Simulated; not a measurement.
Debugging a single point in a Gaussian basis of Cl₂FHOSi, SMILES O[Si](F)(Cl)Cl (unnamed code through its Python package).

The script, `run_energy.py`:
```python
import warnings

import dft
import numpy as np
import pandas as pd


def main() -> None:
    warnings.simplefilter("ignore", dft.DeckWarning)

    geometry = (
        dft.Crystal.molecule()
        .atom("O", (-0.5727, 0.418, 1.093))
        .atom("Si", (0.2216, 0.017, -0.2639))
        .atom("F", (1.5236, -0.7341, 0.1713))
        .atom("Cl", (-0.9174, -1.1884, -1.3477))
        .atom("Cl", (0.6062, 1.6786, -1.3776))
        .atom("H", (-0.8192, -0.2552, 1.6788))
    )

    setup = (
        geometry.calculation()
        .basis(gaussian="def2-SVP")
        .functional("lc_wpbe")
    )
    trace = []
    done = setup.session().plan().execute(on_event=trace.append)
    summary = done.report
    for event in trace:
        if event["event"] == "mean_field_evaluation" and event["data"]["evaluation"] <= 25:
            print("pass {evaluation:3d}  E = {energy_ev:.6f} eV  gradient {gradient_ev:.1e}".format(**event["data"]))

    print(f"E = {summary['free_energy_ev']:.6f} eV = {summary['free_energy_ev'] / 27.211386246:.7f} Ha")
    print("converged:", summary["converged"], " doubts:", summary["published_state_doubts"] or "none")

    symbols = [site.symbol for site in geometry.cartesian_sites]
    print("forces (eV/A)")
    for symbol, f in zip(symbols, summary["forces_ev_ang"]):
        print(f"  {symbol:2s} {f[0]:9.4f} {f[1]:9.4f} {f[2]:9.4f}")

    charges = summary["charge_distribution"]
    table = pd.DataFrame({"atom": symbols, "mulliken": charges["mulliken_charges_e"], "lowdin": charges["lowdin_charges_e"]})
    print(table.round(3).to_string())
    print("dipole (e A):", np.round(charges["dipole_moment_e_ang"], 4) + 0.0)


if __name__ == "__main__":
    main()
```

Running `python run_energy.py` prints:
```text
pass   1  E = -37678.166621 eV  gradient 5.0e+01
pass   2  E = -37678.507673 eV  gradient 5.1e+01
pass   3  E = -37682.613523 eV  gradient 2.2e+00
pass   4  E = -37682.625025 eV  gradient 9.8e-01
pass   5  E = -37682.627361 eV  gradient 1.4e-01
pass   6  E = -37682.631227 eV  gradient 1.5e-01
pass   7  E = -37682.631291 eV  gradient 4.3e-02
pass   8  E = -37682.564856 eV  gradient 6.7e-02
pass   9  E = -37682.564863 eV  gradient 2.8e-02
pass  10  E = -37682.564864 eV  gradient 1.1e-02
pass  11  E = -37682.564864 eV  gradient 1.1e-03
pass  12  E = -37682.564864 eV  gradient 2.5e-04
pass  13  E = -37682.564864 eV  gradient 8.4e-05
pass  14  E = -37682.564864 eV  gradient 8.5e-05
E = -37682.564864 eV = -1384.8087166 Ha
converged: True  doubts: none
forces (eV/A)
Traceback (most recent call last):
  File "run_energy.py", line 48, in <module>
    main()
    ~~~~^^
  File "run_energy.py", line 38, in main
    for symbol, f in zip(symbols, summary["forces_ev_ang"]):
                                  ~~~~~~~^^^^^^^^^^^^^^^^^
KeyError: 'forces_ev_ang'
```

Find the fault and give the corrected script.

The fault: the script reads a product that it never asked for. The change:

Script `run_energy.py`:
```python
import warnings

import dft
import numpy as np
import pandas as pd


def main() -> None:
    warnings.simplefilter("ignore", dft.DeckWarning)

    geometry = (
        dft.Crystal.molecule()
        .atom("O", (-0.5727, 0.418, 1.093))
        .atom("Si", (0.2216, 0.017, -0.2639))
        .atom("F", (1.5236, -0.7341, 0.1713))
        .atom("Cl", (-0.9174, -1.1884, -1.3477))
        .atom("Cl", (0.6062, 1.6786, -1.3776))
        .atom("H", (-0.8192, -0.2552, 1.6788))
    )

    setup = (
        geometry.calculation()
        .basis(gaussian="def2-SVP")
        .functional("lc_wpbe")
        .forces()
    )
    trace = []
    done = setup.session().plan().execute(on_event=trace.append)
    summary = done.report
    for event in trace:
        if event["event"] == "mean_field_evaluation" and event["data"]["evaluation"] <= 25:
            print("pass {evaluation:3d}  E = {energy_ev:.6f} eV  gradient {gradient_ev:.1e}".format(**event["data"]))

    print(f"E = {summary['free_energy_ev']:.6f} eV = {summary['free_energy_ev'] / 27.211386246:.7f} Ha")
    print("converged:", summary["converged"], " doubts:", summary["published_state_doubts"] or "none")

    symbols = [site.symbol for site in geometry.cartesian_sites]
    print("forces (eV/A)")
    for symbol, f in zip(symbols, summary["forces_ev_ang"]):
        print(f"  {symbol:2s} {f[0]:9.4f} {f[1]:9.4f} {f[2]:9.4f}")

    charges = summary["charge_distribution"]
    table = pd.DataFrame({"atom": symbols, "mulliken": charges["mulliken_charges_e"], "lowdin": charges["lowdin_charges_e"]})
    print(table.round(3).to_string())
    print("dipole (e A):", np.round(charges["dipole_moment_e_ang"], 4) + 0.0)


if __name__ == "__main__":
    main()
```

With that change:

```console
$ python run_energy.py
pass   1  E = -37678.166621 eV  gradient 5.0e+01
pass   2  E = -37678.507673 eV  gradient 5.1e+01
pass   3  E = -37682.613523 eV  gradient 2.2e+00
pass   4  E = -37682.625025 eV  gradient 9.8e-01
pass   5  E = -37682.627361 eV  gradient 1.4e-01
pass   6  E = -37682.631227 eV  gradient 1.5e-01
pass   7  E = -37682.631291 eV  gradient 4.3e-02
pass   8  E = -37682.564856 eV  gradient 6.7e-02
pass   9  E = -37682.564863 eV  gradient 2.8e-02
pass  10  E = -37682.564864 eV  gradient 1.1e-02
pass  11  E = -37682.564864 eV  gradient 1.1e-03
pass  12  E = -37682.564864 eV  gradient 1.1e-03
pass  13  E = -37682.564864 eV  gradient 2.5e-04
pass  14  E = -37682.564864 eV  gradient 8.3e-05
pass  15  E = -37682.564864 eV  gradient 1.4e-05
pass  16  E = -37682.564864 eV  gradient 1.4e-05
E = -37682.564864 eV = -1384.8087166 Ha
converged: True  doubts: none
forces (eV/A)
  O     0.5143    1.9741   -1.2819
  Si   -1.0354    1.5807    0.0400
  F     1.5670   -0.7450    0.0885
  Cl   -0.5083   -0.8684   -0.7383
  Cl    0.0895   -0.3581    0.4261
  H    -0.6270   -1.5834    1.4655
  atom  mulliken  lowdin
0    O    -0.328   0.113
1   Si     0.839  -0.386
2    F    -0.265   0.052
3   Cl    -0.211   0.149
4   Cl    -0.221   0.114
5    H     0.186  -0.041
dipole (e A): [-0.1339 -0.2109  0.2436]
```

Total energies depend on the basis set; only differences at equal settings carry meaning. The geometry is a force-field or estimated start, not a minimum of this method, and the basis set is short of its limit. The Löwdin charges here are taken after orthogonalising the functions within each atom; they differ from plain Löwdin charges, and their signs can be unphysical. Early passes use coarser integrals and grids, so their energies can't be compared with the last. It ran for 2.4 s on 1 thread of Intel(R) Xeon(R) 6975P-C (Granite Rapids) (shared host), peak memory 0.26 GiB.

(Lines on the test bed's own set-up are left out of the output.)
